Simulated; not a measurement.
# KNbC: from a guess to a relaxed structure, part 3 of 4

Where does this trial cell of KNbC go when cell and atoms are let free?

DFT PBE, scalar-relativistic, plane waves, PAW. The steps go on from the part before.

### 4 Spin check on a coarse mesh

The input, input.yaml:

```yaml
crystal:
  lattice:
    - [4.0138523953, 0.0, 0.0]
    - [0.0, 4.0138523953, 0.0]
    - [0.0, 0.0, 4.7701918085]
  atoms:
    - { symbol: K, position: [0.5, 0.5, 0.0] }
    - { symbol: Nb, position: [0.0, 0.0, 0.0], spin: 1.0 }
    - { symbol: C, position: [0.5, 0.5, 0.5] }
basis:
  ecutwfc: 420
kpoints:
  mp_grid: { grid: [4, 4, 4] }
hamiltonian:
  xc: pbe
scf:
  occupations: { method: gaussian, width: 0.1 }
  lower_state_search: "off"
output:
  forces: true
  stress: true
  eigenvalues: true
  populations: true
magnetization:
  spin_polarized: true
```

Started as:

```sh
$ dft run input.yaml --threads 1 --pin off --max-ram 2048MiB --backend cpu --events-out ev --progress --plain --runs-dir out
```

The log of the run, shortened:

```text
[...]
SCF converged after 20 iterations
Magnetization: 2.3860 μB (14.1930 up, 11.8070 down)
Absolute magnetization: 5.6069 μB (∫|ρ↑−ρ↓|, with the PAW one-centre terms)
Spin contamination: 1.4586 ħ² per cell (⟨S²⟩ above its minimum at these occupations)
Per-site moments (μB) at R_I (Å): [(0.06943846819763755, 0.983852060503125), (2.5971942902053793, 1.1707666770518796), (-1.1941445944917997, 0.983852060503125)]
[...]
--- Band table (eV; the first three rows and the last of 36) ---
  k-point 0 ↑: bands = ["-49.4236", "-25.7466", "-25.7466", "-25.5566", "-24.2774", "-7.9828", "-7.9828", "-7.8198", "-1.2473", "3.5404", "3.7642", "4.8800", "5.8335", "5.9422", "5.9422", "7.7730", "8.0545", "8.0545"]
[...]
--- Löwdin populations: 3 sites ---
  site symbol       q [e]    m [muB]
     0      K      8.2449     0.1099
     1     Nb     12.8550     3.9717
     2      C      4.6777    -1.7631
  spilling = 0.008555 (of n_electrons = 26.000000)
```

Wall time 5.2 s (1 thread of Arm Neoverse V2, shared host); peak memory 0.32 GiB.

By site:

```
atom  moment in the atom's sphere (μB)  Löwdin electrons
  K1                              0.07              8.24
 Nb2                              2.60             12.85
  C3                             -1.19              4.68
```

The Löwdin counts miss 0.22 of the 26 electrons, which the atomic orbitals do not span, so they are no charges.

The same cell is solved with trial moments on Nb. The largest site moment that stays is 2.60 μB and the cell's total 2.39 μB. The workflow keeps spin only above 0.25 μB on a site, so spin is kept from here on.

### 5 Final relaxation

The end of the coarse run is made exact in the group found at a tolerance of 0.06 Å and reduced to its primitive cell.

The input, input.yaml:

```yaml
crystal:
  lattice:
    - [4.0138523953, 0.0, 0.0]
    - [0.0, 4.0138523953, 0.0]
    - [0.0, 0.0, 4.7701918085]
  atoms:
    - { symbol: K, position: [0.5, 0.5, 0.0] }
    - { symbol: Nb, position: [0.0, 0.0, 0.0], spin: 2.86 }
    - { symbol: C, position: [0.5, 0.5, 0.5], spin: -1.31 }
basis:
  ecutwfc: 420
kpoints:
  mp_grid: { grid: [12, 12, 10] }
hamiltonian:
  xc: pbe
scf:
  occupations: { method: gaussian, width: 0.1 }
output:
  forces: true
  stress: true
  eigenvalues: true
  populations: true
  write_density: true
  write_potential: true
  elf: true
  volumetric_format: npy
magnetization:
  spin_polarized: true
relax:
  adjacent_minimum: "off"
  f_tol: 0.01
  max_steps: 80
  cell: { stress_tol: 0.05 }
```

Started as:

```sh
$ dft run input.yaml --threads 1 --pin off --max-ram 2048MiB --backend cpu --events-out ev --progress --plain --runs-dir out
```

The log of the run:

```text
Warning: RAYON_NUM_THREADS=1 ignored (pool sized by the plan → 1); use --threads N
[... 10 set-up lines as earlier in the session ...]
Crystal: 3 atoms, lattice volume = 76.853 Å³
Basis set: ecut = 420 eV, 1503 PW (Γ), exchange–correlation on 54×54×64 points (8 copies of the dense FFT grid, shifted against one another)
Bands: 20, of which v1, the nominal top of the filled ones, is band 13 counted from 1 (12 counted from 0)
[... 2 set-up lines as earlier in the session ...]
Magnetic group: BNS 123.339 (UNI 999), of the structure as read, at distance tolerance 4.3e-5 Å
k-points: 168 of 1440
[... 7 set-up lines as earlier in the session ...]
Initial density: superposition of atomic densities (chi_scale 0.1, normalization cell, long waves kept (reshape's long-wave potential 0.01 eV rms))
Starting moments: Σ|m| = 4.17 μB on 2 of 3 sites
[... 2 set-up lines as earlier in the session ...]
SCF iter   1: F=—  HF=-6328.871538 eV  |F-HF|=—  |Δ(HF+E_count)|=         —  Δρ=2.17e-2 (↑2.17e-2 ↓1.73e-2)  dr2=2.12e0  dr2_m=3.77e-2  M=1.869 μB ∫|m|=4.001 μB  β_m=0.30  ethr=3.10e-3  ⟨swp⟩=6.4  Hψ=36507  notcnv=0
Mixer restart at iter 1: flushing history
preconditioner: auto → Kerker (q_TF=auto, 2.277 Å⁻¹)  [metal: Δε(μ)=0.002 eV  Ē_g=9.550 eV  σ=0.100 eV  W_gap=0.01  n_scr=18 (ndim 8)  ℏωp=16.9 eV  f_vac=0.000  D(μ)=5.56/eV (n_scr^D=64)]
spin=Collinear: Kerker preconditioning applied to the charge; magnetization (m = ρ↑ − ρ↓) channel mixes plain (no charge-response kernel on spin).
SCF iter   2: F=—  HF=-6328.634993 eV  |F-HF|=—  |Δ(HF+E_count)|=   2.37e-1  Δρ=1.42e-2 (↑1.42e-2 ↓1.19e-2)  dr2=1.09e0  dr2_m=1.57e-2  M=1.904 μB ∫|m|=4.091 μB  β_m=0.61  ethr=3.10e-3  ⟨swp⟩=2.0  Hψ=11063  notcnv=0  defer=401
SCF iter   3: F=—  HF=-6328.422442 eV  |F-HF|=—  |Δ(HF+E_count)|=   2.13e-1  Δρ=6.45e-3 (↑5.28e-3 ↓6.45e-3)  dr2=7.29e-2  dr2_m=1.54e-2  M=1.994 μB ∫|m|=4.472 μB  β_m=0.81  ethr=3.10e-3  ⟨swp⟩=2.9  Hψ=11973  notcnv=0  defer=424
SCF iter   4: F=—  HF=-6328.553124 eV  |F-HF|=—  |Δ(HF+E_count)|=         —  Δρ=1.03e-2 (↑1.03e-2 ↓5.90e-3)  dr2=6.42e-2  dr2_m=4.03e-2  M=2.225 μB ∫|m|=5.204 μB  β_m=0.81  ethr=2.80e-4  ⟨swp⟩=2.0  Hψ=12534  notcnv=0  defer=422
Mixer restart at iter 4: flushing history
SCF iter   5: F=—  HF=-6328.572657 eV  |F-HF|=—  |Δ(HF+E_count)|=   1.95e-2  Δρ=4.11e-3 (↑4.11e-3 ↓3.38e-3)  dr2=1.68e-2  dr2_m=7.48e-3  M=2.265 μB ∫|m|=5.374 μB  β_m=0.90  ethr=2.47e-4  ⟨swp⟩=2.0  Hψ=9919  notcnv=0  defer=422
SCF iter   6: F=—  HF=-6328.575389 eV  |F-HF|=—  |Δ(HF+E_count)|=   2.73e-3  Δρ=1.82e-3 (↑1.30e-3 ↓1.82e-3)  dr2=6.43e-3  dr2_m=1.03e-3  M=2.240 μB ∫|m|=5.494 μB  β_m=0.95  ethr=6.45e-5  ⟨swp⟩=2.0  Hψ=11211  notcnv=0  defer=433
SCF iter   7: F=—  HF=-6328.577810 eV  |F-HF|=—  |Δ(HF+E_count)|=   2.42e-3  Δρ=4.67e-4 (↑4.28e-4 ↓4.67e-4)  dr2=3.08e-4  dr2_m=7.90e-5  M=2.242 μB ∫|m|=5.510 μB  β_m=0.98  ethr=2.47e-5  ⟨swp⟩=2.0  Hψ=8769  notcnv=0  defer=434
SCF iter   8: F=—  HF=-6328.578298 eV  |F-HF|=—  |Δ(HF+E_count)|=   4.88e-4  Δρ=2.33e-4 (↑2.33e-4 ↓1.90e-4)  dr2=9.58e-5  dr2_m=1.71e-5  M=2.256 μB ∫|m|=5.523 μB  β_m=0.99  ethr=1.18e-6  ⟨swp⟩=2.7  Hψ=12031  notcnv=0  defer=427
SCF iter   9: F=—  HF=-6328.578443 eV  |F-HF|=—  |Δ(HF+E_count)|=   1.45e-4  Δρ=7.32e-5 (↑7.24e-5 ↓7.32e-5)  dr2=6.55e-6  dr2_m=2.37e-6  M=2.260 μB ∫|m|=5.528 μB  β_m=0.99  ethr=3.68e-7  ⟨swp⟩=2.1  Hψ=8734  notcnv=0  defer=427
SCF iter  10: F=—  HF=-6328.578458 eV  |F-HF|=—  |Δ(HF+E_count)|=   1.45e-5  Δρ=3.22e-5 (↑1.15e-5 ↓3.22e-5)  dr2=2.84e-6  dr2_m=1.84e-7  M=2.263 μB ∫|m|=5.530 μB  β_m=1.00  ethr=2.52e-8  ⟨swp⟩=2.0  Hψ=10628  notcnv=0  defer=427
SCF iter  11: F=—  HF=-6328.578459 eV  |F-HF|=—  |Δ(HF+E_count)|=   1.19e-6  Δρ=5.17e-6 (↑4.70e-6 ↓5.17e-6)  dr2=6.47e-8  dr2_m=8.60e-9  M=2.264 μB ∫|m|=5.531 μB  β_m=1.00  ethr=1.09e-8  ⟨swp⟩=2.1  Hψ=8842  notcnv=0  defer=427
SCF iter  12: F=—  HF=-6328.578459 eV  |F-HF|=—  |Δ(HF+E_count)|=   5.77e-8  Δρ=6.42e-6 (↑3.25e-6 ↓6.42e-6)  dr2=1.74e-7  dr2_m=5.67e-9  M=2.264 μB ∫|m|=5.531 μB  β_m=1.00  ethr=2.49e-10  ⟨swp⟩=2.2  Hψ=9055  notcnv=0  defer=427
SCF iter  13: F=-6328.578459 eV  HF=-6328.578459 eV  |F-HF|=1.60e-8  |Δ(HF+E_count)|=  7.75e-10  Δρ=2.15e-6 (↑1.49e-6 ↓2.15e-6)  dr2=1.95e-8  dr2_m=8.16e-10  M=2.264 μB ∫|m|=5.531 μB  ethr=2.49e-10  ⟨swp⟩=10.6  Hψ=41502  notcnv=0
SCF 1 converged in 13 iterations: F = -6328.578459 eV  dr2 = 1.95e-8
relax step   1: F+E_penalty+E_count = -6328.57845901 eV  Δ(F+E_penalty+E_count) = +0.000e0 eV  max|allowed force component| = 1.972e-30 eV/Å  Δτ_max = 0.0000 Å  P = +5.037 GPa  Ω = 76.853 Å³  (13 SCF iters, dr2 threshold 1.00e-7 eV, accepted)
[... from here on, the SCF cycles and remarks between the steps are left out ...]
relax step   2: F+E_penalty+E_count = -6328.87233559 eV  Δ(F+E_penalty+E_count) = -2.939e-1 eV  max|allowed force component| = 9.926e-30 eV/Å  Δτ_max = 0.0000 Å  P = +3.890 GPa  Ω = 85.383 Å³  energy of the carried Pulay correction = -3.308e-3 eV  (10 SCF iters, dr2 threshold 3.00e-7 eV, accepted)
relax step   3: F+E_penalty+E_count = -6329.07260339 eV  Δ(F+E_penalty+E_count) = -2.003e-1 eV  max|allowed force component| = 2.169e-30 eV/Å  Δτ_max = 0.0000 Å  P = +2.141 GPa  Ω = 95.462 Å³  energy of the carried Pulay correction = -6.783e-3 eV  (9 SCF iters, dr2 threshold 3.00e-7 eV, accepted)
relax step   4: F+E_penalty+E_count = -6329.17533822 eV  Δ(F+E_penalty+E_count) = -1.027e-1 eV  max|allowed force component| = 9.466e-30 eV/Å  Δτ_max = 0.0000 Å  P = +0.496 GPa  Ω = 108.684 Å³  energy of the carried Pulay correction = -1.074e-2 eV  (10 SCF iters, dr2 threshold 3.00e-7 eV, accepted)
relax step   5: F+E_penalty+E_count = -6329.18373705 eV  Δ(F+E_penalty+E_count) = -8.399e-3 eV  max|allowed force component| = 1.095e-29 eV/Å  Δτ_max = 0.0000 Å  P = -0.001 GPa  Ω = 113.394 Å³  energy of the carried Pulay correction = -1.204e-2 eV  (8 SCF iters, dr2 threshold 3.00e-7 eV, accepted)
relax step   6: F+E_penalty+E_count = -6329.25927322 eV  Δ(F+E_penalty+E_count) = -7.554e-2 eV  max|allowed force component| = 1.630e-29 eV/Å  Δτ_max = 0.0000 Å  P = +0.716 GPa  Ω = 113.394 Å³  stress off target by 8.82e-1 GPa  SCF on the basis re-selected at this cell (its energy is not comparable with the rows above)  (13 SCF iters)
relax step   7: F+E_penalty+E_count = -6329.28140836 eV  Δ(F+E_penalty+E_count) = -2.214e-2 eV  max|allowed force component| = 2.209e-29 eV/Å  Δτ_max = 0.0000 Å  P = +0.312 GPa  Ω = 120.564 Å³  energy of the carried Pulay correction = -2.545e-3 eV  (9 SCF iters, dr2 threshold 3.00e-7 eV, accepted)
relax step   8: F+E_penalty+E_count = -6329.28642675 eV  Δ(F+E_penalty+E_count) = -5.018e-3 eV  max|allowed force component| = 1.026e-29 eV/Å  Δτ_max = 0.0000 Å  P = +0.048 GPa  Ω = 127.421 Å³  energy of the carried Pulay correction = -6.089e-3 eV  (9 SCF iters, dr2 threshold 3.00e-7 eV, accepted)
relax step   9: F+E_penalty+E_count = -6329.28588123 eV  Δ(F+E_penalty+E_count) = +5.455e-4 eV  max|allowed force component| = 4.736e-29 eV/Å  Δτ_max = 0.0000 Å  P = -0.009 GPa  Ω = 128.524 Å³  energy of the carried Pulay correction = -6.774e-3 eV  (8 SCF iters, dr2 threshold 1.95e-8 eV, accepted)
relax step  10: F+E_penalty+E_count = -6329.29281693 eV  Δ(F+E_penalty+E_count) = -6.936e-3 eV  max|allowed force component| = 5.019e-29 eV/Å  Δτ_max = 0.0000 Å  P = -0.007 GPa  Ω = 128.524 Å³  stress off target by 6.09e-2 GPa  SCF on the basis re-selected at this cell (its energy is not comparable with the rows above)  (11 SCF iters)
relax step  11: F+E_penalty+E_count = -6329.29285483 eV  Δ(F+E_penalty+E_count) = -3.790e-5 eV  max|allowed force component| = 5.259e-30 eV/Å  Δτ_max = 0.0000 Å  P = +0.001 GPa  Ω = 128.567 Å³  energy of the carried Pulay correction = -1.023e-5 eV  (7 SCF iters, dr2 threshold 9.27e-9 eV, accepted)
relax step  12: F+E_penalty+E_count = -6329.29286334 eV  Δ(F+E_penalty+E_count) = -8.513e-6 eV  max|allowed force component| = 7.823e-30 eV/Å  Δτ_max = 0.0000 Å  P = +0.001 GPa  Ω = 128.567 Å³  stress off target by 3.32e-3 GPa  SCF on the basis re-selected at this cell (its energy is not comparable with the rows above)  (6 SCF iters)
basis re-selected at this cell: Δ(F+E_penalty+E_count) = -8.513e-6 eV, ΔP = -0.000 GPa vs the last step (what re-selecting the basis moved, of the pressure what is left beyond the Pulay correction that the steps carried, after the strain that the cell walked since its last selection, with what the two solves' SCF thresholds leave and, on support functions, any second-order correction that the steps lacked; it is no measure of the basis error at this ecutwfc). This SCF's stress stands 3.32e-3 GPa from its target on what of the cell is left free (relax.cell.stress_tol is 5.00e-2 GPa) and its largest allowed force component is 7.82e-30 eV/Å (relax.f_tol is 1.00e-2 eV/Å): within both
SCF converged after 6 iterations
Magnetization: 2.0417 μB (14.0209 up, 11.9791 down)
Absolute magnetization: 6.8661 μB (∫|ρ↑−ρ↓|, with the PAW one-centre terms)
Spin contamination: 2.4135 ħ² per cell (⟨S²⟩ above its minimum at these occupations)
Per-site moments (μB) at R_I (Å): [(-0.0070188821776050155, 1.0877347695931228), (3.4210105694227275, 1.4401532398480628), (-1.7764508885728036, 1.0877347695931228)]
Free energy (F): -6329.292863 eV
Harris-Foulkes:  -6329.292863 eV  (|F-HF|=1.82e-12)
Internal energy: -6329.271347 eV  (E = F + TS)
E sigma→0 (E₀):  -6329.282105 eV
Entropy (-TS):   -0.021516 eV (-7.172 meV/atom)
Fermi energy:    2.065416 eV
--- Per-component energies (eV) ---
  E_band       = -396.545404
  E_kinetic    = 724.299728
  E_local      = -2332.238467  (includes V_loc(G=0)·N_el)
  E_nonlocal   = 169.058264
  E_hartree    = 806.548020
  E_xc         = -350.794673
  E_vxc        = -426.543584  (∫ρ·V_xc dr)
  E_paw        = -3955.535244  (= ΣΔE_a)
  E_vpaw       = -144.217416  (= ΣTr[D̂ρ^β])
  E_aug_tail   = 0.000008  (compensation charges beyond the density's cutoff)
  E_ewald      = -1390.608982
  E_smearing   = -0.021516  (= −TS)
  E_closure    = 0.000000  (closes the sum)
  Σ components = -6329.292863   (vs F -6329.292863, Δ=0.00e0)
--- Forces (eV/Å), atoms counted from 1 ---
  atom   1  K      0.00000000     0.00000000     0.00000000
  atom   2  Nb     0.00000000    -0.00000000     0.00000000
  atom   3  C      0.00000000     0.00000000     0.00000000
  max |Σ_I F_I| component: 1.44e-29 eV/Å
--- Stress (GPa, compression-positive) ---
        0.002625       0.000000       0.000000
        0.000000       0.002625       0.000000
        0.000000       0.000000      -0.003319
  P = ⅓ Tr σ = 0.0006 GPa (0.006 kbar)
--- Band table (eV; the first three rows and the last of 336) ---
  k-point 0 ↑: bands = ["-53.1957", "-29.4909", "-29.4172", "-29.4172", "-27.8252", "-11.4441", "-11.4441", "-11.2662", "-3.8909", "0.1804", "1.2645", "1.6472", "1.9255", "1.9648", "1.9648", "4.2693", "4.3886", "4.3886", "6.9837", "7.3939"]
  k-point 1 ↑: bands = ["-53.1957", "-29.4910", "-29.4172", "-29.4172", "-27.8251", "-11.4439", "-11.4439", "-11.2716", "-3.8518", "0.1811", "1.2680", "1.6480", "1.9498", "1.9498", "1.9597", "4.1791", "4.4032", "4.4032", "6.6213", "7.3503"]
  k-point 2 ↑: bands = ["-53.1957", "-29.4911", "-29.4172", "-29.4172", "-27.8250", "-11.4435", "-11.4435", "-11.2857", "-3.7461", "0.1768", "1.2771", "1.6504", "1.9114", "1.9114", "2.0613", "3.9694", "4.4392", "4.4392", "5.9080", "7.2574"]
  k-point 167 ↓: bands = ["-51.3381", "-27.8287", "-27.4373", "-27.2438", "-27.2438", "-11.4927", "-11.4425", "-11.4425", "-6.2002", "1.0234", "1.2942", "1.2942", "3.9811", "4.0914", "4.4905", "4.4905", "4.5706", "4.7429", "5.6755", "5.6755"]
--- Relaxed structure (9 steps of the walk, 9 accepted, 3 SCFs on fresh bases) ---
  F+E_penalty+E_count = -6329.29286334 eV   max|allowed force component| = 7.823e-30 eV/Å   (the final SCF, on the basis selected at the relaxed cell)
  cell:  # Å, volume = 128.5667 Å³
    - [4.9374163483362015, 3.636461548825415e-33, 0.0]
    - [3.636461548825415e-33, 4.9374163483362015, 0.0]
    - [0.0, 0.0, 5.273865549542414]
  atoms:
    - { symbol: K, position: [0.5, 0.5, 0.0] }
    - { symbol: Nb, position: [-4.7294838557361925e-35, 3.811076819021239e-36, 0.0] }
    - { symbol: C, position: [0.5, 0.5, 0.49999999999999994] }
--- Löwdin populations: 3 sites ---
  site symbol       q [e]    m [muB]
     0      K      8.3373     0.0799
     1     Nb     12.9177     4.5004
     2      C      4.6386    -2.5351
  spilling = 0.004092 (of n_electrons = 26.000000)
```

Wall time 7.5 min (1 thread of Arm Neoverse V2, shared host); peak memory 0.93 GiB.

Relaxation path:

| step | E - E(step 1) (eV/cell) | largest force component (eV/Å) | pressure (GPa) | volume (Å³) |
| --- | --- | --- | --- | --- |
| 1 | 0.0000 | 0.0000 | 5.04 | 76.85 |
| 2 | -0.2939 | 0.0000 | 3.89 | 85.38 |
| 3 | -0.4941 | 0.0000 | 2.14 | 95.46 |
| 4 | -0.5969 | 0.0000 | 0.50 | 108.68 |
| 5 | -0.6053 | 0.0000 | 0.00 | 113.39 |
| 6 | -0.6808 | 0.0000 | 0.72 | 113.39 |
| 7 | -0.7029 | 0.0000 | 0.31 | 120.56 |
| 8 | -0.7080 | 0.0000 | 0.05 | 127.42 |
| 9 | -0.7074 | 0.0000 | -0.01 | 128.52 |
| 10 | -0.7144 | 0.0000 | -0.01 | 128.52 |
| 11 | -0.7144 | 0.0000 | 0.00 | 128.57 |
| 12 | -0.7144 | 0.0000 | 0.00 | 128.57 |

Step 1 is the start. Steps 6, 10, 12 each repeat the geometry before them on a plane-wave basis chosen anew, so the energy can jump there without any move.

|  | before | after | change |
| --- | --- | --- | --- |
| a (Å) | 4.014 | 4.937 | +23.0 % |
| b (Å) | 4.014 | 4.937 | +23.0 % |
| c (Å) | 4.770 | 5.274 | +10.6 % |
| volume (Å³/atom) | 25.62 | 42.86 | +67.3 % |
| shortest distance (Å) | 2.385 | 2.637 | +10.6 % |
| space group (0.01 Å) | P4/mmm | P4/mmm | same |

The run keeps the 16 symmetry operations of the start, so it could not have lowered the symmetry.

Site by site:

```
atom  moment in the atom's sphere (μB)  Löwdin electrons
  K1                             -0.01              8.34
 Nb2                              3.42             12.92
  C3                             -1.78              4.64
```

Density in a lattice plane of the grid's cell (edges 4.94 and 5.27 Å, at 0.500 of the third edge), which holds K and C.

Values in e/Å³, 12 rows by 12 columns:
```
0.02 0.02 0.03 0.10 0.64 2.36 3.42 2.36 0.64 0.10 0.03 0.02
0.02 0.02 0.02 0.04 0.17 0.54 0.83 0.54 0.17 0.04 0.02 0.02
0.01 0.01 0.02 0.03 0.07 0.14 0.18 0.14 0.07 0.03 0.02 0.01
0.01 0.01 0.02 0.05 0.14 0.32 0.43 0.32 0.14 0.05 0.02 0.01
0.01 0.01 0.03 0.09 0.35 0.98 1.37 0.98 0.35 0.09 0.03 0.01
0.01 0.01 0.03 0.12 0.49 1.35 1.55 1.35 0.49 0.12 0.03 0.01
0.01 0.01 0.03 0.09 0.35 0.98 1.37 0.98 0.35 0.09 0.03 0.01
0.01 0.01 0.02 0.05 0.14 0.32 0.43 0.32 0.14 0.05 0.02 0.01
0.01 0.01 0.02 0.03 0.07 0.14 0.18 0.14 0.07 0.03 0.02 0.01
0.02 0.02 0.02 0.04 0.17 0.54 0.83 0.54 0.17 0.04 0.02 0.02
0.02 0.02 0.03 0.10 0.64 2.36 3.42 2.36 0.64 0.10 0.03 0.02
0.03 0.03 0.03 0.14 1.09 3.57 4.19 3.57 1.09 0.14 0.03 0.03
```
Columns run along the first of these edges and rows up along the second, over one cell in 12 and 12 even steps from the bottom left corner. Atoms in the plane (fractional): K at (0.50, 0.00), C at (0.50, 0.50).

ELF in the same plane.

Ten even steps from ' ' (0.02) to '@' (0.88):
```
::::..    ..==%%@@@@%%%%%%@@@@%%==..    ..::
::::..      ::**@@@@@@@@@@@@@@**::      ..::
......        --**%%@@@@@@%%**--        ....
......          ..::--==--::..          ....
                  ..........                
        ..::--==++++++++++++++==--::..      
      ..::==**%%@@@@@@@@@@@@@@%%**==::..    
      ..--++%%@@@@@@@@@@@@@@@@@@%%++--..    
      ..==**%%@@@@@@**++**@@@@@@%%**==..    
      ..==##%%@@@@%%==..==%%@@@@%%##==..    
      ..==**%%@@@@@@**++**@@@@@@%%**==..    
      ..--++%%@@@@@@@@@@@@@@@@@@%%++--..    
      ..::==**%%@@@@@@@@@@@@@@%%**==::..    
        ..::--==++++++++++++++==--::..      
                  ..........                
......          ..::--==--::..          ....
......        --**%%@@@@@@%%**--        ....
::::..      ::**@@@@@@@@@@@@@@**::      ..::
::::..    ..==%%@@@@%%%%%%@@@@%%==..    ..::
::::..    ..++@@@@@@##**##@@@@@@++..    ..::
```
Columns run along the first of these edges and rows up along the second, over one cell in 22 and 20 even steps from the bottom left corner. Atoms in the plane (fractional): K at (0.50, 0.00), C at (0.50, 0.50).

Both are smooth fields of the valence electrons: close to the nuclei they are not physical.

Spin density (up less down) in a lattice plane of the grid's cell (edges 4.94 and 5.27 Å, at 0.500 of the third edge), which holds K and C.

Values in e/Å³, 12 rows by 12 columns:
```
 0.02  0.02  0.01  0.01  0.00 -0.01 -0.02 -0.01  0.00  0.01  0.01  0.02
 0.01  0.01  0.01  0.00 -0.01 -0.01 -0.01 -0.01 -0.01  0.00  0.01  0.01
 0.01  0.00  0.00 -0.01 -0.03 -0.04 -0.05 -0.04 -0.03 -0.01  0.00  0.00
 0.00  0.00 -0.01 -0.03 -0.08 -0.16 -0.21 -0.16 -0.08 -0.03 -0.01  0.00
 0.00 -0.01 -0.02 -0.05 -0.17 -0.48 -0.73 -0.48 -0.17 -0.05 -0.02 -0.01
 0.00 -0.01 -0.02 -0.06 -0.24 -0.72 -1.06 -0.72 -0.24 -0.06 -0.02 -0.01
 0.00 -0.01 -0.02 -0.05 -0.17 -0.48 -0.73 -0.48 -0.17 -0.05 -0.02 -0.01
 0.00  0.00 -0.01 -0.03 -0.08 -0.16 -0.21 -0.16 -0.08 -0.03 -0.01  0.00
 0.01  0.00  0.00 -0.01 -0.03 -0.04 -0.05 -0.04 -0.03 -0.01  0.00  0.00
 0.01  0.01  0.01  0.00 -0.01 -0.01 -0.01 -0.01 -0.01  0.00  0.01  0.01
 0.02  0.02  0.01  0.01  0.00 -0.01 -0.02 -0.01  0.00  0.01  0.01  0.02
 0.02  0.02  0.01  0.01  0.00  0.00  0.00  0.00  0.00  0.01  0.01  0.02
```
Columns run along the first of these edges and rows up along the second, over one cell in 12 and 12 even steps from the bottom left corner. Atoms in the plane (fractional): K at (0.50, 0.00), C at (0.50, 0.50).

Outside the cores ELF peaks at 0.88 in the shell around C, 0.8 Å from C.

(Continued in part 4 of 4.)
